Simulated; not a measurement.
**Sn3GeO4: further runs on a relaxed guess**

The task, for Sn3GeO4: compute bands, density of states and charges, tighten the relaxation and compute its phonons.

Computed with an electronic-structure code (DFT PBE, scalar-relativistic, plane waves, PAW, unless a step's input says otherwise).

2 further runs of the same task are left out: 2 set aside as unsound or not needed.

## (1) Starting point

The structure is tetragonal, space group P4mm (No. 99). Conventional cell: a = 3.811 Å, b = 3.811 Å, c = 9.898 Å, α = 90.00°, β = 90.00°, γ = 90.00°. Around Sn (site symmetry 4mm) lie 4 O at 2.24 Å. Ge (site symmetry 4mm) has 4 O at 2.14 Å as nearest neighbours. O (site symmetry 2mm) has 4 Sn at 2.24 Å as nearest neighbours. Around O (site symmetry 2mm) lie 2 Ge at 2.14 Å and 2 Sn at 2.24 Å.

Coordinates:

```cif
data_structure
_symmetry_space_group_name_H-M 'P 1'
_symmetry_Int_Tables_number 1
_cell_length_a 3.8106
_cell_length_b 3.8106
_cell_length_c 9.8979
_cell_angle_alpha 90.000
_cell_angle_beta 90.000
_cell_angle_gamma 90.000
_cell_volume 143.72
loop_
_atom_site_label
_atom_site_type_symbol
_atom_site_fract_x
_atom_site_fract_y
_atom_site_fract_z
_atom_site_occupancy
Sn1 Sn 0.50000 0.50000 0.12430 1
Sn2 Sn 0.50000 0.50000 0.60922 1
Sn3 Sn 0.00000 0.00000 0.88575 1
Ge1 Ge 0.00000 0.00000 0.39181 1
O1 O 0.00000 0.50000 0.00451 1
O2 O 0.00000 0.50000 0.48994 1
O3 O 0.50000 0.00000 0.00451 1
O4 O 0.50000 0.00000 0.48994 1
```

It is the end of an earlier relaxation with the same method, from a generated guess; it is a trial structure. At a tolerance of 0.02 Å it has space group P4mm (No. 99); it has 17.97 Å³/atom, an uncorrected energy of -1.20 eV/atom over the elements.

## (2) Electronic structure at the relaxed geometry

input.yaml reads:

```yaml
crystal:
  lattice:
    - [3.8105637, 0.0, 0.0]
    - [0.0, 3.8105637, 0.0]
    - [0.0, 0.0, 9.8978652]
  atoms:
    - { symbol: Sn, position: [0.5, 0.5, 0.124302] }
    - { symbol: Sn, position: [0.5, 0.5, 0.609224] }
    - { symbol: Sn, position: [0.0, 0.0, 0.88575] }
    - { symbol: Ge, position: [0.0, 0.0, 0.391813] }
    - { symbol: O, position: [0.0, 0.5, 0.004512] }
    - { symbol: O, position: [0.0, 0.5, 0.489943] }
    - { symbol: O, position: [0.5, 0.0, 0.004512] }
    - { symbol: O, position: [0.5, 0.0, 0.489943] }
basis:
  ecutwfc: 420
kpoints:
  mp_grid: { grid: [8, 8, 4] }
  band_path:
    path:
      - [[0.0, 0.0, 0.0], [0.0, 0.5, 0.0], [0.5, 0.5, 0.0], [0.0, 0.0, 0.0], [0.0, 0.0, 0.5], [0.0, 0.5, 0.5], [0.5, 0.5, 0.5], [0.0, 0.0, 0.5]]
      - [[0.0, 0.5, 0.0], [0.0, 0.5, 0.5]]
      - [[0.5, 0.5, 0.0], [0.5, 0.5, 0.5]]
    npoints: 14
hamiltonian:
  xc: pbe
scf:
  occupations: { method: gaussian, width: 0.02 }
  n_extra_bands: 20
output:
  forces: true
  stress: true
  eigenvalues: true
  populations: true
  dos: { projected: true, de: 0.02, nscf_kmesh: { grid: [12, 12, 6] } }
  bader: true
  write_density: true
  write_potential: true
  elf: true
  volumetric_format: npy
```

Command:

```sh
dft run input.yaml --threads 4 --pin off --max-ram 8192MiB --backend cpu --events-out ev --progress --plain --runs-dir out
```

The program printed:

```text
Warning: RAYON_NUM_THREADS=4 ignored (pool sized by the plan → 4); use --threads N
scf.n_extra_bands = 20 over 40 filled bands (N_el = 80.0): the run solves 60 bands
Engine: dft, aarch64-unknown-linux-gnu
Pseudopotentials: kind: paw
Pseudopotential: Sn, paw, valence charge 14, recommended cutoff 420 eV (normal), Sn.paw
Pseudopotential: Ge, paw, valence charge 14, recommended cutoff 420 eV (normal), Ge.paw
Pseudopotential: O, paw, valence charge 6, recommended cutoff 420 eV (normal), O.paw
Functional definition: PBE
  parameter kappa = 0.804
  parameter beta = 0.06672455060314922
  exchange = pbe_x(kappa = kappa, mu = beta*pi^2/3)
  correlation = pbe_c(beta = beta)
Crystal: 8 atoms, lattice volume = 143.721 Å³
Basis set: ecut = 420 eV, 2777 PW (Γ), exchange–correlation on 54×54×144 points (8 copies of the dense FFT grid, shifted against one another)
Bands: 60, of which v1, the nominal top of the filled ones, is band 40 counted from 1 (39 counted from 0)
Symmetry: 8 space group operations
Space group: P4mm (ITA 99), of the structure as read, at distance tolerance 5.2e-5 Å
k-points: 45 of 256 (time reversal used)
Non-local potential: Sn, projectors of the file, l = 0: 2, l = 1: 2, l = 2: 2, l = 3: 2
Non-local potential: Ge, projectors of the file, l = 0: 2, l = 1: 2, l = 2: 3, l = 3: 1
Non-local potential: O, projectors of the file, l = 0: 2, l = 1: 2, l = 2: 1
PAW form: soft (Blöchl's): semilocal exchange-correlation on the pseudo side does not see the compensation charge
PAW one-centre angular grid: Sn, 590 points (default); XC on 64 Gauss nodes
PAW one-centre angular grid: Ge, 590 points (default); XC on 64 Gauss nodes
PAW one-centre angular grid: O, 110 points (default); XC on 64 Gauss nodes
Initial density: superposition of atomic densities (neutral atoms: chi_scale 0, normalization atom), corrected by the library's trained network
Initial wavefunctions: pseudopotential atomic-orbital guess
Functional: x = pbe(κ = 0.804, μ = 0.2195149727645171), c = pbe(β = 0.06672455060314922)
SCF iter   1: F=—  HF=-24637.067456 eV  |F-HF|=—  |Δ(HF+E_count)|=         —  Δρ=1.74e-3  dr2=6.28e-3  ethr=1.77e-3  ⟨swp⟩=6.0  Hψ=11715  notcnv=0  defer=245
preconditioner: auto → Resta (q_TF=auto, 2.474 Å⁻¹)  ε∞=2.6  [insulator: Δε(μ)=0.807 eV  Ē_g=21.715 eV  σ=0.020 eV  W_gap=1.00  n_scr=38 (ndim 8)  ℏωp=27.7 eV  f_vac=0.033  D(μ)=0.00/eV (n_scr^D=0)  ε∞_Penn≈2.6]
SCF iter   2: F=—  HF=-24637.066739 eV  |F-HF|=—  |Δ(HF+E_count)|=   7.17e-4  Δρ=9.97e-4  dr2=1.13e-3  ethr=7.85e-6  ⟨swp⟩=2.0  Hψ=5143  notcnv=0  defer=661
SCF iter   3: F=—  HF=-24637.067378 eV  |F-HF|=—  |Δ(HF+E_count)|=   6.39e-4  Δρ=4.01e-4  dr2=1.78e-4  ethr=1.41e-6  ⟨swp⟩=2.0  Hψ=4067  notcnv=0  defer=661
SCF iter   4: F=—  HF=-24637.067475 eV  |F-HF|=—  |Δ(HF+E_count)|=   9.66e-5  Δρ=1.58e-4  dr2=3.39e-5  ethr=2.22e-7  ⟨swp⟩=2.0  Hψ=3838  notcnv=0  defer=661
SCF iter   5: F=—  HF=-24637.067519 eV  |F-HF|=—  |Δ(HF+E_count)|=   4.40e-5  Δρ=7.36e-5  dr2=8.37e-6  ethr=4.24e-8  ⟨swp⟩=2.0  Hψ=3813  notcnv=0  defer=661
SCF iter   6: F=—  HF=-24637.067520 eV  |F-HF|=—  |Δ(HF+E_count)|=   1.23e-6  Δρ=2.33e-5  dr2=6.49e-7  ethr=1.05e-8  ⟨swp⟩=2.0  Hψ=2702  notcnv=0  defer=661
SCF iter   7: F=—  HF=-24637.067521 eV  |F-HF|=—  |Δ(HF+E_count)|=   6.80e-7  Δρ=8.90e-6  dr2=1.34e-7  ethr=8.12e-10  ⟨swp⟩=2.0  Hψ=3838  notcnv=0  defer=661
SCF iter   8: F=-24637.067521 eV  HF=-24637.067521 eV  |F-HF|=4.77e-8  |Δ(HF+E_count)|=   1.28e-7  Δρ=6.12e-6  dr2=6.50e-8  ethr=1.25e-10  ⟨swp⟩=17.6  Hψ=20215  notcnv=0
SCF 1 converged in 8 iterations: F = -24637.067521 eV  dr2 = 6.50e-8
NSCF: frozen V_eff on 129 k-points
NSCF: frozen V_eff on 112 k-points
SCF converged after 8 iterations
Free energy (F): -24637.067521 eV
Harris-Foulkes:  -24637.067521 eV  (|F-HF|=4.77e-8)
Internal energy: -24637.067521 eV  (E = F + TS)
E sigma→0 (E₀):  -24637.067521 eV
Fermi energy:    8.813570 eV
--- Per-component energies (eV) ---
  E_band       = -493.516644
  E_kinetic    = 1367.153630
  E_local      = -7223.436261  (includes V_loc(G=0)·N_el)
  E_nonlocal   = 510.754131
  E_hartree    = 3545.883666
  E_xc         = -1517.231860
  E_vxc        = -727.318928  (∫ρ·V_xc dr)
  E_paw        = -15056.331926  (= ΣΔE_a)
  E_vpaw       = -1512.447173  (= ΣTr[D̂ρ^β])
  E_aug_tail   = 0.009851  (compensation charges beyond the density's cutoff)
  E_ewald      = -6263.868752
  E_smearing   = -0.000000  (= −TS)
  E_closure    = 0.000000  (closes the sum)
  Σ components = -24637.067521   (vs F -24637.067521, Δ=0.00e0)
--- Forces (eV/Å), atoms counted from 1 ---
  atom   1  Sn     0.00000000     0.00000000    -0.00000822
  atom   2  Sn    -0.00000000     0.00000000    -0.00078324
  atom   3  Sn     0.00000000     0.00000000     0.00144903
  atom   4  Ge     0.00000000     0.00000000     0.00083431
  atom   5  O     -0.00000000     0.00000000    -0.00010630
  atom   6  O      0.00000000     0.00000000    -0.00066557
  atom   7  O      0.00000000     0.00000000    -0.00010630
  atom   8  O      0.00000000     0.00000000    -0.00066557
  max |Σ_I F_I| component: 5.19e-5 eV/Å
--- Stress (GPa, compression-positive) ---
        0.003808       0.000000      -0.000000
        0.000000       0.003808       0.000000
       -0.000000       0.000000       0.002750
  P = ⅓ Tr σ = 0.0035 GPa (0.035 kbar)
--- Band table (eV; the first three rows and the last of 45) ---
  k-point 0: bands = ["-16.2625", "-16.2022", "-16.1901", "-16.1901", "-16.1775", "-13.1108", "-12.9475", "-12.7464", "-12.7075", "-12.7075", "-12.6903", "-12.6819", "-12.6698", "-12.6698", "-12.6617", "-12.6552", "-12.6486", "-12.6288", "-12.6213", "-12.6213", "-11.3083", "-11.1836", "-8.8784", "-8.6523", "-0.2013", "1.0231", "2.3311", "2.4333", "2.4333", "2.8390", "2.8390", "5.0583", "5.3859", "5.4478", "5.6246", "5.6246", "5.8419", "5.8419", "6.7643", "8.2969", "10.0658", "10.8683", "11.9780", "11.9780", "12.3094", "12.8798", "13.6857", "13.6857", "14.1952", "14.1952", "15.6969", "16.3119", "16.4910", "16.4910", "16.8293", "17.5731", "19.0525", "20.4724", "21.0139", "21.6361"]
  k-point 1: bands = ["-16.2625", "-16.2022", "-16.1901", "-16.1901", "-16.1776", "-13.1108", "-12.9475", "-12.7464", "-12.7076", "-12.7076", "-12.6903", "-12.6820", "-12.6696", "-12.6696", "-12.6617", "-12.6552", "-12.6487", "-12.6288", "-12.6214", "-12.6214", "-11.3077", "-11.1843", "-8.8784", "-8.6523", "-0.0944", "0.7104", "2.4350", "2.4350", "2.7773", "2.8367", "2.8367", "4.5690", "5.3931", "5.4404", "5.6245", "5.6245", "5.8416", "5.8416", "7.1374", "8.2638", "9.9763", "10.7572", "12.1126", "12.1126", "12.4017", "12.9814", "13.1177", "13.1177", "14.8424", "14.8424", "15.5798", "16.2612", "16.2612", "16.3927", "16.5659", "17.4229", "19.5953", "20.9683", "21.0254", "21.6088"]
  k-point 2: bands = ["-16.2625", "-16.2022", "-16.1901", "-16.1901", "-16.1776", "-13.1108", "-12.9476", "-12.7464", "-12.7077", "-12.7077", "-12.6903", "-12.6820", "-12.6694", "-12.6694", "-12.6616", "-12.6552", "-12.6488", "-12.6287", "-12.6215", "-12.6215", "-11.3070", "-11.1850", "-8.8784", "-8.6523", "0.1379", "0.3342", "2.4366", "2.4366", "2.8344", "2.8344", "3.4595", "3.8520", "5.4045", "5.4286", "5.6245", "5.6245", "5.8415", "5.8415", "7.4820", "8.2006", "9.8688", "10.6644", "12.4494", "12.4494", "12.5063", "12.5696", "12.5696", "13.0567", "15.5135", "15.5892", "15.5892", "15.7096", "15.7096", "16.2959", "16.4995", "17.2519", "20.7488", "20.8979", "21.0377", "21.5810"]
  k-point 44: bands = ["-16.2121", "-16.2121", "-16.2091", "-16.2090", "-16.1670", "-13.0491", "-13.0491", "-12.8551", "-12.8551", "-12.7194", "-12.7130", "-12.7087", "-12.6822", "-12.6762", "-12.6714", "-12.6161", "-12.6161", "-12.6074", "-12.6019", "-12.5983", "-9.7812", "-9.7812", "-9.5218", "-9.5218", "-1.1206", "-0.0173", "0.0005", "0.0341", "3.5988", "3.5988", "3.6650", "3.6650", "6.1646", "6.2471", "6.4653", "6.4850", "6.4957", "6.5267", "6.5627", "6.6670", "9.8579", "9.8579", "10.1610", "10.1610", "13.5481", "13.8026", "13.8077", "14.1487", "14.1487", "14.3127", "14.3599", "14.3599", "16.3748", "17.3030", "17.3199", "17.9896", "20.0554", "20.0554", "20.5703", "20.5703"]
--- Löwdin populations: 8 sites ---
  site symbol       q [e]
     0     Sn     13.1495
     1     Sn     13.1767
     2     Sn     13.1789
     3     Ge     13.3214
     4      O      6.7558
     5      O      6.7028
     6      O      6.7558
     7      O      6.7028
  spilling = 0.003204 (of n_electrons = 80.000000)
--- Bader charges: 8 sites ---
  site symbol  charge [e]  shift [e]
     0     Sn      1.2981     0.0022
     1     Sn      1.2622     0.0023
     2     Sn      1.2660     0.0024
     3     Ge      1.1913     0.0015
     4      O     -1.2657     0.0023
     5      O     -1.2431     0.0019
     6      O     -1.2657     0.0023
     7      O     -1.2431     0.0019
  estimated error of the sums over rays = 3.6e-4 e
```

Wall time 75 s (4 threads of Arm Neoverse V1, shared host); peak memory 0.98 GiB.

By site:

```tsv
atom	Löwdin electrons	Bader charge (e)	Bader volume (Å³)
Sn1	13.15	+1.30	23.9
Sn2	13.18	+1.26	23.6
Sn3	13.18	+1.27	23.6
Ge4	13.32	+1.19	19.0
O5	6.76	-1.27	13.4
O6	6.70	-1.24	13.4
O7	6.76	-1.27	13.4
O8	6.70	-1.24	13.4
```

The Löwdin counts miss 0.26 of the 80 electrons, which the atomic orbitals do not span, so they are no charges.

bands.tsv at the labelled points (eV, zero at the valence-band top; the bands nearest the gap):

```tsv
point	band 37	band 38	band 39	band 40	band 41	band 42	band 43	band 44
Γ	-2.57	-2.57	-1.64	-0.11	1.66	2.46	3.57	3.57
X	-2.15	-2.10	-1.33	-1.25	2.59	2.93	3.06	3.77
M	-1.92	-1.91	-1.66	-1.43	0.81	0.81	3.04	3.04
Γ	-2.57	-2.57	-1.64	-0.11	1.66	2.46	3.57	3.57
Z	-2.57	-2.57	-0.93	-0.21	1.46	2.26	4.04	4.04
R	-1.77	-1.72	-1.65	-1.59	2.66	2.98	3.03	3.67
A	-1.91	-1.88	-1.85	-1.74	1.45	1.45	1.75	1.75
Z	-2.57	-2.57	-0.93	-0.21	1.46	2.26	4.04	4.04
X	-2.15	-2.10	-1.33	-1.25	2.59	2.93	3.06	3.77
R	-1.77	-1.72	-1.65	-1.59	2.66	2.98	3.03	3.67
M	-1.92	-1.91	-1.66	-1.43	0.81	0.81	3.04	3.04
A	-1.91	-1.88	-1.85	-1.74	1.45	1.45	1.75	1.75
```

Highest filled and lowest empty level along the path:

```
distance (1/Å)  highest filled (eV)  lowest empty (eV)
          0.00                -0.11               1.66
          0.24                -0.01               1.96
          0.47                -0.42               1.89
          0.71                -1.24               2.35
          0.94                -1.28               2.62
          1.18                -1.50               2.37
          1.41                -1.64               1.37
          1.65                -1.43               0.81
          1.98                -1.08               1.54
          2.32                -0.23               1.95
          2.65                -0.04               1.83
          2.86                -0.11               1.65
          2.95                -0.14               1.59
          3.04                -0.18               1.50
          3.13                -0.21               1.46
          3.37                -0.17               1.87
          3.60                -0.53               2.30
          3.84                -1.29               2.56
          4.07                -1.59               2.65
          4.31                -1.62               2.44
          4.55                -1.70               1.83
          4.78                -1.74               1.45
          5.11                -1.37               2.01
          5.45                -0.51               2.47
          5.78                -0.18               1.68
          5.97                -1.25               2.59
          6.06                -1.31               2.61
          6.15                -1.43               2.64
          6.24                -1.58               2.66
          6.31                -1.44               0.82
          6.40                -1.52               0.96
          6.49                -1.64               1.21
          6.58                -1.74               1.45
```

Counts of states by energy window (eV from the valence-band top), total and by projection:

```
from  to  total  Sn 5s  Sn 5p  Ge 4p  O 2p
  -8  -7   2.94   1.28   0.07   0.02  1.36
  -7  -6   2.01   0.66   0.16   0.09  0.89
  -6  -5   4.75   0.29   0.76   0.31  3.16
  -5  -4   4.43   0.15   0.61   0.22  3.29
  -4  -3   4.44   0.07   0.50   0.14  3.59
  -3  -2   5.34   0.30   0.59   0.25  3.96
  -2  -1   4.03   0.93   0.90   0.24  1.68
  -1   0   1.35   0.39   0.21   0.04  0.57
   0   1   0.03   0.01   0.01   0.00  0.01
   1   2   0.88   0.06   0.42   0.18  0.08
   2   3   4.20   0.27   1.99   0.61  0.66
   3   4   3.76   0.42   1.67   0.62  0.66
   4   5   3.18   0.09   1.46   0.74  0.44
   5   6   4.36   0.10   2.40   0.66  0.54
```

A further 51 or so states lie below the table's range.

Density in a lattice plane of the grid's cell (edges 3.81 and 9.90 Å, at 0.000 of the third edge), which holds Sn and Ge and O.

Ten even steps from ' ' (0.01 e/Å³) to '@' (52.38 e/Å³):
```
                    
::..              ..
..                  
                    
                    
                    
                    
                    
                    
          ..        
                    
@@::              ::
::                  
                    
                    
                    
                    
                    
                    
          ..        
```
Columns run along the first of these edges and rows up along the second, over one cell in 10 and 20 even steps from the bottom left corner. Atoms in the plane (fractional): Sn at (0.00, 0.89), Ge at (0.00, 0.39), O at (0.50, 0.00), O at (0.50, 0.49).

ELF in the same plane.

Ten even steps from '0' (0.00) to '9' (0.87):
```
1225999522
0022353220
0143101341
4555101555
8873000378
6410000014
0000000000
0001343100
0026898620
1138838831
1227989722
1033676330
1353111353
7785000587
9951000159
3100000001
0000010000
0003565300
0027989720
1128828821
```
Columns run along the first of these edges and rows up along the second, over one cell in 10 and 20 even steps from the bottom left corner. Atoms in the plane (fractional): Sn at (0.00, 0.89), Ge at (0.00, 0.39), O at (0.50, 0.00), O at (0.50, 0.49).

Both are smooth fields of the valence electrons: close to the nuclei they are not physical.

The highest ELF values outside the cores: 0.90 beside Ge, off the lines to its neighbours, 1.3 Å from Ge; 0.84 in the shell around O, 0.6 Å from O; 0.81 beside Sn, off the lines to its neighbours, 1.5 Å from Sn.

## (3) Variant: ecutwfc 18.4 Ry, preconditioner local_kerker, scf.algorithm density_mixing

input.yaml reads:

```yaml
crystal:
  lattice:
    - [3.8105637, 0.0, 0.0]
    - [0.0, 3.8105637, 0.0]
    - [0.0, 0.0, 9.8978652]
  atoms:
    - { symbol: Sn, position: [0.5, 0.5, 0.124302] }
    - { symbol: Sn, position: [0.5, 0.5, 0.609224] }
    - { symbol: Sn, position: [0.0, 0.0, 0.88575] }
    - { symbol: Ge, position: [0.0, 0.0, 0.391813] }
    - { symbol: O, position: [0.0, 0.5, 0.004512] }
    - { symbol: O, position: [0.0, 0.5, 0.489943] }
    - { symbol: O, position: [0.5, 0.0, 0.004512] }
    - { symbol: O, position: [0.5, 0.0, 0.489943] }
basis:
  ecutwfc: "18.4 Ry"
kpoints:
  mp_grid: { grid: [8, 8, 4] }
hamiltonian:
  xc: pbe
scf:
  occupations: { method: gaussian, width: 0.02 }
  mixing: { preconditioner: local_kerker }
  algorithm: density_mixing
output:
  forces: true
  eigenvalues: true
  stress: true
```

Command:

```sh
dft run input.yaml --threads 4 --pin off --max-ram 8192MiB --backend cpu --events-out ev --progress --plain --runs-dir out
```

The program printed (excerpt; [...] marks lines left out):

```text
Warning: basis.ecutwfc = 250.34475346308957 eV is below the records' recommended 420 eV, and the density's cutoff is lower with it unless basis.ecutrho_ratio is high enough to keep the records' density cutoff: compare with a run at a higher cutoff
Warning: RAYON_NUM_THREADS=4 ignored (pool sized by the plan → 4); use --threads N
[...]
[... 5 set-up lines as earlier in the session ...]
[...]
Crystal: 8 atoms, lattice volume = 143.721 Å³
Basis set: ecut = 250.34475346308957 eV, 1261 PW (Γ), exchange–correlation on 40×40×108 points (8 copies of the dense FFT grid, shifted against one another)
Bands: 48, of which v1, the nominal top of the filled ones, is band 40 counted from 1 (39 counted from 0)
[... 1 set-up line as earlier in the session ...]
[...]
SCF iter   8: F=-24627.508446 eV  HF=-24627.508446 eV  |F-HF|=2.94e-8  |Δ(HF+E_count)|=   2.50e-7  Δρ=5.71e-6  dr2=5.81e-8  ethr=1.25e-10  ⟨swp⟩=10.3  Hψ=8697  notcnv=0
[...]
SCF converged after 8 iterations
Free energy (F): -24627.508446 eV
[...]
E sigma→0 (E₀):  -24627.508446 eV
Fermi energy:    8.789590 eV
[...]
--- Forces (eV/Å), atoms counted from 1 ---
  atom   1  Sn     0.00000000     0.00000000    -0.17325444
  atom   2  Sn    -0.00000000     0.00000000    -0.22570812
  atom   3  Sn     0.00000000     0.00000000     0.21059467
  atom   4  Ge     0.00000000     0.00000000     0.26008718
  atom   5  O     -0.00000000     0.00000000     0.00690197
  atom   6  O      0.00000000     0.00000000    -0.04273280
  atom   7  O      0.00000000     0.00000000     0.00690197
  atom   8  O     -0.00000000     0.00000000    -0.04273280
[...]
--- Stress (GPa, compression-positive) ---
       -2.221183       0.000000      -0.000000
        0.000000      -2.221183       0.000000
       -0.000000       0.000000      -1.411534
  P = ⅓ Tr σ = -1.9513 GPa (-19.513 kbar)
--- Band table (eV; the first three rows and the last of 45) ---
[...]
```

Run time: 4.2 s. Hardware: 4 threads of Arm Neoverse V1, shared host; peak memory 0.41 GiB.

```tsv
run	ending	energy change	pressure (GPa)	gap (eV)	force (eV/Å)	cycles	time
step 2	converged	0	0.0	0.80	0.00	8	75 s
variant	converged	+1.19 eV/atom	-2.0	0.77	0.26	8	4.2 s
```

Changing the cutoff, mixing and solver moves the energy by +1.19 eV/atom, and the pressure goes from 0.0 to -2.0 GPa, the gap on the mesh goes from 0.80 to 0.77 eV and the largest force goes from 0.00 to 0.26 eV/Å. The lower cutoff gives the higher energy: the smaller basis describes the state less well. The log warns that the cutoff is under what these potentials recommend, so the shift is basis error. The variant is not converged in its settings.

(Continued in part 2 of 2.)
